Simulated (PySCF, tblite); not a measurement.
**CHBBrF3O: geometry, infrared bands, NMR shifts and spin-spin couplings**

Aim: predict the infrared bands, NMR shifts and spin-spin couplings of CHBBrF3O (`FC(F)(F)OBBr`).

Programs: tblite 0.8.0 and PySCF 2.14.0, with density-fitted response routines of our own. Each step states its level of theory. These are calculated values for one molecule in the gas phase, unless marked as measured. Atoms are numbered from 0 throughout.

**1. The starting structure**

8 atoms, charge 0, multiplicity 1; geometry from: force field or distance geometry start.

Bonds of the start (Å): F0–C1 1.37, C1–F2 1.39, C1–F3 1.39, C1–O4 1.41, O4–B5 1.47, B5–Br6 2.00, B5–H7 1.19.

**2. Relaxing the molecule with GFN2-xTB**

Job settings and geometry (Å):

```
{"job": {"kind": "relax", "xc": "GFN2-xTB", "basis": "xTB"}, "charge": 0, "multiplicity": 1}
F     -2.115900    -0.334700    -0.965200
C     -1.056500    -0.071100    -0.142200
F     -1.273500     1.131900     0.509100
F     -0.982500    -1.089500     0.796300
O      0.117800    -0.024800    -0.912900
B      1.282900     0.258300    -0.069500
Br     2.405600    -1.241000     0.634800
H      1.631200     1.380400     0.125100
```

Launch:

```sh
> OMP_NUM_THREADS=1 python probes_run.py task.json out
```

The driver reads the jobs from task.json and runs them one after another.

The program printed:

```text
step      E/eV     max force
  0    -715.50861    3.566
  1    -715.91774    1.911
  2    -716.12205    1.482
  3    -716.16169    0.509
  4    -716.18381    0.407
  5    -716.19183    0.375
  6    -716.20821    0.385
  7    -716.21888    0.313
  8    -716.22723    0.272
  9    -716.23400    0.257
 10    -716.24216    0.318
 11    -716.25195    0.345
 12    -716.26290    0.376
 13    -716.27543    0.322
 14    -716.29132    0.486
 15    -716.31130    0.650
 16    -716.33496    0.633
 17    -716.35993    0.435
 18    -716.38211    0.411
 19    -716.38177    0.651
 20    -716.40384    0.545
 21    -716.41528    0.375
 22    -716.42623    0.343
 23    -716.46988    0.781
 24    -716.49208    0.533
 25    -716.51686    0.569
 26    -716.55221    0.601
 27    -716.56929    0.557
 28    -716.58814    0.448
 29    -716.60920    0.340
 30    -716.61656    0.256
 31    -716.62395    0.165
 32    -716.62592    0.174
 33    -716.62780    0.167
 34    -716.63073    0.195
 35    -716.63671    0.231
 36    -716.64110    0.192
 37    -716.64464    0.171
 38    -716.64708    0.119
 39    -716.64841    0.092
 40    -716.64906    0.086
 41    -716.64947    0.067
 42    -716.64970    0.036
 43    -716.64979    0.022
 44    -716.64982    0.015
 45    -716.64984    0.015
 46    -716.64987    0.020
 47    -716.64993    0.030
 48    -716.65007    0.043
 49    -716.65041    0.073
 50    -716.65127    0.121
 51    -716.65234    0.202
 52    -716.65442    0.146
 53    -716.65763    0.208
 54    -716.65824    0.123
 55    -716.65935    0.090
 56    -716.65991    0.133
 57    -716.66071    0.118
 58    -716.66222    0.087
 59    -716.66296    0.054
 60    -716.66338    0.061
 61    -716.66341    0.042
 62    -716.66361    0.033
 63    -716.66366    0.021
 64    -716.66371    0.021
 65    -716.66376    0.021
 66    -716.66381    0.015
 67    -716.66383    0.006
```

Relaxation path: (not every step is listed)

| step | energy from step 0 (eV) | largest force (eV/Å) |
| --- | --- | --- |
| 0 | 0.0000 | 3.5655 |
| 1 | -0.4091 | 1.9109 |
| 2 | -0.6134 | 1.4819 |
| 3 | -0.6531 | 0.5089 |
| 4 | -0.6752 | 0.4068 |
| 5 | -0.6832 | 0.3749 |
| 6 | -0.6996 | 0.3852 |
| 7 | -0.7103 | 0.3135 |
| 8 | -0.7186 | 0.2723 |
| 13 | -0.7668 | 0.3219 |
| 18 | -0.8735 | 0.4110 |
| 23 | -0.9613 | 0.7812 |
| 28 | -1.0795 | 0.4484 |
| 33 | -1.1192 | 0.1665 |
| 38 | -1.1385 | 0.1192 |
| 43 | -1.1412 | 0.0216 |
| 48 | -1.1415 | 0.0428 |
| 53 | -1.1490 | 0.2082 |
| 58 | -1.1536 | 0.0872 |
| 62 | -1.1550 | 0.0330 |
| 63 | -1.1551 | 0.0206 |
| 64 | -1.1551 | 0.0212 |
| 65 | -1.1552 | 0.0210 |
| 66 | -1.1552 | 0.0154 |
| 67 | -1.1552 | 0.0062 |

Distances of close pairs at the start and the end, largest changes first:

| bond | before (Å) | after (Å) | change (Å) |
| --- | --- | --- | --- |
| B5–Br6 | 2.001 | 1.839 | -0.162 |
| O4–B5 | 1.466 | 1.362 | -0.104 |
| C1–O4 | 1.405 | 1.323 | -0.082 |
| C1–F3 | 1.387 | 1.324 | -0.063 |
| C1–F2 | 1.385 | 1.338 | -0.047 |
| F0–C1 | 1.367 | 1.338 | -0.029 |
| B5–H7 | 1.191 | 1.172 | -0.019 |

The end geometry stands in the next job.

**3. Vibrational analysis with GFN2-xTB**

Job settings and geometry (Å):

```
{"job": {"kind": "ir", "xc": "GFN2-xTB", "basis": "xTB"}, "charge": 0, "multiplicity": 1}
F     -1.374155     0.106304    -1.173658
C     -1.057577    -0.104942     0.109442
F     -1.263943     1.055908     0.742292
F     -1.930044    -0.976642     0.591025
O      0.177293    -0.555656     0.261923
B      1.302469     0.105160    -0.127884
Br     2.878151    -0.777378     0.217598
H      1.276863     1.156658    -0.645303
```

The program printed:

```text
mode    cm-1     km/mol
  1      52.8     12.37
  2      89.0      7.14
  3     116.3      8.38
  4     209.2      5.83
  5     385.0      7.14
  6     393.8      4.45
  7     536.2     11.03
  8     560.7      1.88
  9     592.5     60.50
 10     732.8    105.71
 11     771.6      6.68
 12     849.4     66.76
 13    1060.7     70.28
 14    1062.9    405.07
 15    1119.3    430.43
 16    1145.2     22.27
 17    1231.6   1161.55
 18    2639.7     54.62
```

The strongest bands and the atoms that carry them (share of the mass-weighted mode):

| cm⁻¹ | km/mol | atoms |
| --- | --- | --- |
| 592 | 60.5 | F3 31 %, O4 23 %, C1 14 %, F0 13 % |
| 733 | 105.7 | H7 60 %, B5 29 % |
| 849 | 66.8 | F2 26 %, F0 26 %, O4 25 %, F3 12 % |
| 1061 | 70.3 | H7 68 %, O4 13 % |
| 1063 | 405.1 | C1 76 %, F0 11 %, F2 11 % |
| 1119 | 430.4 | C1 67 % |
| 1232 | 1161.5 | O4 46 %, C1 42 %, B5 10 % |
| 2640 | 54.6 | H7 92 % |

**4. Shielding tensors: PBE0/pcSseg-1**

Settings changed since step 3:

```diff
@@ -1,2 +1,2 @@
-{"job": {"kind": "ir", "xc": "GFN2-xTB", "basis": "xTB"}, "charge": 0, "multiplicity": 1}
+{"job": {"kind": "nmr", "xc": "PBE0", "basis": "pcSseg-1"}, "charge": 0, "multiplicity": 1}
 F     -1.374155     0.106304    -1.173658
```

Level: GIAO PBE0/pcSseg-1 NMR shielding, non-relativistic, gas phase.

The program printed:

```text
coarse grid: 41248 points
cycle   1  E = -3011.3306776552  dE =  1.543e-01  |g| = 1.227e+00  |ddm| = 2.612e+00
cycle   2  E = -3011.1899008687  dE =  1.408e-01  |g| = 1.487e+00  |ddm| = 1.090e+00
cycle   3  E = -3011.5095345649  dE = -3.196e-01  |g| = 1.502e-01  |ddm| = 6.849e-01
cycle   4  E = -3011.5121555612  dE = -2.621e-03  |g| = 3.563e-02  |ddm| = 7.081e-02
cycle   5  E = -3011.5122530591  dE = -9.750e-05  |g| = 4.551e-03  |ddm| = 1.933e-02
cycle   6  E = -3011.5122557603  dE = -2.701e-06  |g| = 2.499e-03  |ddm| = 4.012e-03
final grid: 86888 points
cycle   7  E = -3011.5122513559  dE =  8.345e-07  |g| = 3.504e-03  |ddm| = 2.850e-03
cycle   8  E = -3011.5122495952  dE =  1.761e-06  |g| = 4.987e-03  |ddm| = 3.903e-03
cycle   9  E = -3011.5122531092  dE = -3.514e-06  |g| = 1.124e-04  |ddm| = 2.264e-03
cycle  10  E = -3011.5122531121  dE = -2.829e-09  |g| = 1.477e-05  |ddm| = 9.883e-05
cycle  11  E = -3011.5122531121  dE = -5.593e-11  |g| = 4.048e-06  |ddm| = 1.736e-05
converged SCF energy = -3011.5122531121

GIAO shielding tensors (ppm)
atom      isotropic    diamagn.    paramagn.     s11        s22        s33       span
  0 F      232.069     472.096    -240.027    165.422    175.564    355.222    189.799
  1 C       58.494     235.516    -177.023     53.781     57.486     64.214     10.433
  2 F      232.200     472.106    -239.907    165.765    175.676    355.158    189.393
  3 F      246.784     469.048    -222.264    188.397    201.878    350.078    161.681
  4 O       96.675     394.035    -297.360     -2.343     83.815    208.552    210.895
  5 B       54.494     192.677    -138.182      4.519     62.888     96.076     91.557
  6 Br    2236.543    3123.971    -887.427   1561.749   2532.168   2615.713   1053.965
  7 H       25.596      28.866      -3.271     22.141     24.492     30.155      8.013
```

Wall time 35 s (1 thread of Arm Neoverse N1, shared host); peak memory 0.73 GiB.

Shifts follow as δ = σ(reference) − σ, with reference shieldings (ppm) from runs at the same level and on the same kind of geometry: 1H TMS 31.72, 13C TMS 186.9, 19F CFCl3 170.9, 17O H2O 336.1, 11B BF3·OEt2 100.1, 79Br HBr 2622. The references are single molecules in the gas phase, so shifts against H2O, NH3, PH3, H3PO4 or CFCl3 are not on the usual liquid scales and can be off by tens of ppm. Atoms listed in one row are averaged.

| atoms | environment | σ (ppm) | δ (ppm) | δ scaled to CDCl3 |
| --- | --- | --- | --- | --- |
| C1 | CF3 carbon | 58.5 | 128.4 | 123.4 |
| H7 | hydrogen on a boron bonded to Br, O | 25.60 | 6.12 | – |
| F0, F2, F3 | fluorine of an OCF3 group | 237.0 | -66.1 | – |
| O4 | oxygen bonded to C, B | 96.7 | 239.4 | – |
| B5 | boron bonded to Br, O, H | 54.5 | 45.6 | – |
| Br6 | bromine bonded to B | 2237 | 386 | – |

The scaled column applies a straight-line fit of computed shieldings to shifts measured in CDCl3, with any fitted terms for Cl, Br or S neighbours, and one for carbons that bear F (root-mean-square error 0.16 ppm for H, 1.9 ppm for C).

The run also stored atomic charges by several schemes (e):

| atoms | Mulliken | IAO | Hirshfeld | ESP fit |
| --- | --- | --- | --- | --- |
| F0, F2, F3 | -0.25 | -0.27 | -0.09 | -0.21 |
| C1 | 0.97 | 0.96 | 0.33 | 0.80 |
| O4 | -0.43 | -0.36 | -0.16 | -0.34 |
| B5 | 0.37 | 0.15 | 0.17 | 0.28 |
| Br6 | -0.16 | 0.05 | -0.01 | -0.06 |

Mayer bond orders: F0–C1 1.01, C1–F2 1.01, C1–F3 1.07, C1–O4 1.03, O4–B5 1.09, B5–Br6 1.21.

Orbitals, density, ELF and potential are computed afterwards from the orbital file.

Frontier orbitals at PBE0/pcSseg-1, with the share of their density that lies nearest to each atom:

| orbital | energy (eV) | lies on |
| --- | --- | --- |
| HOMO | -9.00 | Br6 87 %; H7 6 % |
| LUMO | -1.50 | B5 55 %; Br6 16 %; H7 13 % |

ELF in a plane through or near 6 of the atoms.

Ten even steps from '0' (0.00) to '9' (1.00):
```
0000000000000000000000000000
0000000000000000000000000000
0000011210000000000000000000
0000134543000000000000000000
0001367775000200033200000000
0012688886003630068631000000
0024752366026870176764000000
0036826716247673273785100000
0146827717367656377875100000
0147872277148784814332000000
0046887663924543122000000000
0014664237775102221000000000
0001331039998100100000000000
0000000059999300000000000000
0000000079999400000000000000
0000000049999200000000000000
0000000002431000000000000000
0000000000000000000000000000
0000000000000000000000000000
0000000000000000000000000000
```
The map spans 10.9 Å across and 7.8 Å up, centred on the molecule. Atoms in the plane (x, y in Å): C1 (1.1, 0.1), F3 (1.9, 1.1), O4 (-0.2, 0.6), B5 (-1.3, -0.1), Br6 (-2.9, 0.8), H7 (-1.3, -1.3).

log10 of the density (e/Å³) in the same plane.

Ten even steps from '0' (-4.0) to '9' (3.7):
```
0000000000000000000000000000
0000011110000000000000000000
0001122222100000011100000000
0011223322211111122211000000
0122333333222222233332100000
0123344444333333345443200000
1233455554344544456643210000
1233459954445654457654210000
1233459955455765555543210000
1233455555555655655433200000
0223444445755445554332100000
0122333344554444444321000000
0012233344554334444321000000
0001122234554333333211000000
0000011233443322222210000000
0000001123332211111000000000
0000000112222110000000000000
0000000011111100000000000000
0000000000000000000000000000
0000000000000000000000000000
```
The map spans 10.9 Å across and 7.8 Å up, centred on the molecule. Atoms in the plane (x, y in Å): C1 (1.1, 0.1), F3 (1.9, 1.1), O4 (-0.2, 0.6), B5 (-1.3, -0.1), Br6 (-2.9, 0.8), H7 (-1.3, -1.3).

On the surface of density 0.002 e/bohr³ the electrostatic potential runs from -0.36 V near O4 to 1.68 V near B5.

**5. J couplings: B3LYP/pcSseg-1+pcJ-1**

Settings changed since step 4:

```diff
@@ -1,2 +1,2 @@
-{"job": {"kind": "nmr", "xc": "PBE0", "basis": "pcSseg-1"}, "charge": 0, "multiplicity": 1}
+{"job": {"kind": "j", "xc": "B3LYP", "basis": "pcJ-1"}, "charge": 0, "multiplicity": 1}
 F     -1.374155     0.106304    -1.173658
```

Method: B3LYP/pcJ-1 Br:pcSseg-1 indirect spin-spin coupling, non-relativistic, gas phase.

The program printed:

```text
coarse grid: 41248 points
cycle   1  E = -3012.1151653421  dE =  1.151e-01  |g| = 1.315e+00  |ddm| = 2.645e+00
cycle   2  E = -3011.8924868701  dE =  2.227e-01  |g| = 1.733e+00  |ddm| = 1.191e+00
cycle   3  E = -3012.3131718365  dE = -4.207e-01  |g| = 1.702e-01  |ddm| = 7.752e-01
cycle   4  E = -3012.3164016255  dE = -3.230e-03  |g| = 4.267e-02  |ddm| = 8.148e-02
cycle   5  E = -3012.3165385959  dE = -1.370e-04  |g| = 1.072e-02  |ddm| = 2.579e-02
cycle   6  E = -3012.3165557005  dE = -1.710e-05  |g| = 4.058e-03  |ddm| = 7.677e-03
cycle   7  E = -3012.3165580224  dE = -2.322e-06  |g| = 5.563e-04  |ddm| = 2.594e-03
final grid: 86888 points
cycle   8  E = -3012.3165016428  dE = -1.494e-08  |g| = 6.400e-04  |ddm| = 1.050e-03
cycle   9  E = -3012.3165015852  dE =  5.764e-08  |g| = 9.089e-04  |ddm| = 9.125e-04
cycle  10  E = -3012.3165017076  dE = -1.225e-07  |g| = 1.097e-04  |ddm| = 4.808e-04
cycle  11  E = -3012.3165017097  dE = -2.059e-09  |g| = 1.420e-05  |ddm| = 8.283e-05
cycle  12  E = -3012.3165017098  dE = -5.093e-11  |g| = 6.354e-06  |ddm| = 1.504e-05
converged SCF energy = -3012.3165017098

Indirect spin-spin couplings (Hz)
  i      j    bonds     total        FC       PSO       DSO        SD
  0 F    1 C    1   -336.698  -307.581   -38.608     1.640     7.852
  0 F    2 F    2     11.810    58.363   -85.896    -0.191    39.533
  0 F    3 F    2     16.964    56.006   -78.165    -0.290    39.413
  0 F    4 O    2      5.615    -1.327     9.520    -0.018    -2.560
  0 F    5 B    3      2.374     2.613    -0.172     0.190    -0.257
  0 F    7 H    4      2.337     2.093    -0.420     0.824    -0.160
  1 C    2 F    1   -336.828  -307.670   -38.635     1.640     7.838
  1 C    3 F    1   -320.590  -286.143   -42.762     1.621     6.694
  1 C    4 O    1     10.594     6.713     4.587    -0.279    -0.427
  1 C    5 B    2      2.312     2.347    -0.097     0.079    -0.017
  1 C    7 H    3      2.404     2.391    -0.262     0.306    -0.032
  2 F    3 F    2     16.713    55.562   -77.933    -0.292    39.376
  2 F    4 O    2      5.757    -1.212     9.548    -0.018    -2.562
  2 F    5 B    3      2.409     2.653    -0.178     0.191    -0.257
  2 F    7 H    4      2.353     2.111    -0.427     0.830    -0.160
  3 F    4 O    2    -44.357   -49.641     6.524    -0.059    -1.181
  3 F    5 B    3      6.822     3.759     2.403    -0.473     1.133
  3 F    7 H    4      2.508     2.584     1.418    -1.483    -0.011
  4 O    5 B    1     -9.982   -15.537     5.883    -0.254    -0.074
  4 O    7 H    2     -1.962    -2.451     0.578    -0.029    -0.060
  5 B    7 H    1    194.054   193.049    -1.496     1.786     0.715
```

Run time: 98 s. Hardware: 1 thread of Arm Neoverse N1, shared host; peak memory 0.9 GiB.

A choice of the couplings up to four bonds, sorted by the number of bonds, with means over like pairs; isotopes 11B, 13C, 19F, 1H, 17O:

| pair | bonds | J (Hz) | Fermi contact (Hz) | dihedral (°) |
| --- | --- | --- | --- | --- |
| F0–C1 | 1 | -331.4 | -300.5 | – |
| B5–H7 | 1 | 194.1 | 193.0 | – |
| C1–O4 | 1 | 10.6 | 6.7 | – |
| O4–B5 | 1 | -10.0 | -15.5 | – |
| F0–F2 | 2 | 15.2 | 56.6 | – |
| F0–O4 | 2 | -11.0 | -17.4 | – |
| C1–B5 | 2 | 2.3 | 2.3 | – |
| O4–H7 | 2 | -2.0 | -2.5 | – |
| F0–B5 | 3 | 3.9 | 3.0 | – |
| C1–H7 | 3 | 2.4 | 2.4 | 0 |
| F0–H7 | 4 | 2.4 | 2.3 | – |

The response was solved for the nuclei of B, C, F, H, O alone, so couplings that need other nuclei can be missing.

Quadrupole couplings from the field gradients of the same density:

| atom | isotope | eQq/h (MHz) | η |
| --- | --- | --- | --- |
| Br6 | 79Br | 297.7 | 0.73 |
| O4 | 17O | -9.527 | 0.03 |
| B5 | 11B | 3.501 | 0.59 |

Joined with the shifts from before (PBE0/pcSseg-1, unscaled), the couplings predict the line list below for 400 MHz. Couplings to quadrupolar nuclei are left out.

1H NMR δ 6.12 (br, 1H).

**6. What came out**

| quantity | value |
| --- | --- |
| strongest single infrared mode (GFN2-xTB) | 1232 cm⁻¹, 1162 km/mol |
| zero-point energy (GFN2-xTB) | 19.4 kcal/mol |
| 13C shifts against TMS (PBE0/pcSseg-1) | 128.4 ppm |
| 1H shifts against TMS (PBE0/pcSseg-1) | 6.12 ppm |
| 19F shifts against CFCl3 (PBE0/pcSseg-1, means over atoms taken as alike) | -66.1 ppm |
| 17O shifts against H2O (PBE0/pcSseg-1) | 239.4 ppm |
| 11B shifts against BF3·OEt2 (PBE0/pcSseg-1) | 45.6 ppm |
| 79Br shifts against HBr (PBE0/pcSseg-1) | 386 ppm |
| surface potential, least and greatest | -0.36 V and 1.68 V |
| largest coupling of the table (B3LYP/pcSseg-1+pcJ-1) | 1J(F,C) F0–C1, -331.4 Hz |

**Reading.** The optimisation took 67 steps and gained 1.155 eV; among the close pairs (by a distance rule), B5–Br6 changed most, from 2.001 to 1.839 Å. All 18 modes are real, so the xTB geometry is a minimum. The strongest single mode, at 1232 cm⁻¹, moves mainly O4 and C1. Unscaled tight-binding wavenumbers are off by several per cent, some by more. Its intensities can rank the bands wrongly. At PBE0/pcSseg-1: The largest span, 1054 ppm, is at Br6, where the paramagnetic term is -887 ppm. At PBE0/pcSseg-1, counted by nearest atom on the grid, the HOMO lies on Br6 87 %; H7 6 %, the LUMO on B5 55 %; Br6 16 %. In the run at B3LYP/pcSseg-1+pcJ-1, the largest coupling of the table is F0–C1 (mean over like pairs), -331.4 Hz, of which the Fermi-contact term gives -300.5 Hz. Density functionals describe couplings to fluorine poorly, F–F couplings above all, so those rows are rough. Spin-orbit coupling is left out, which matters for shieldings and couplings at and beside the heavy atoms.
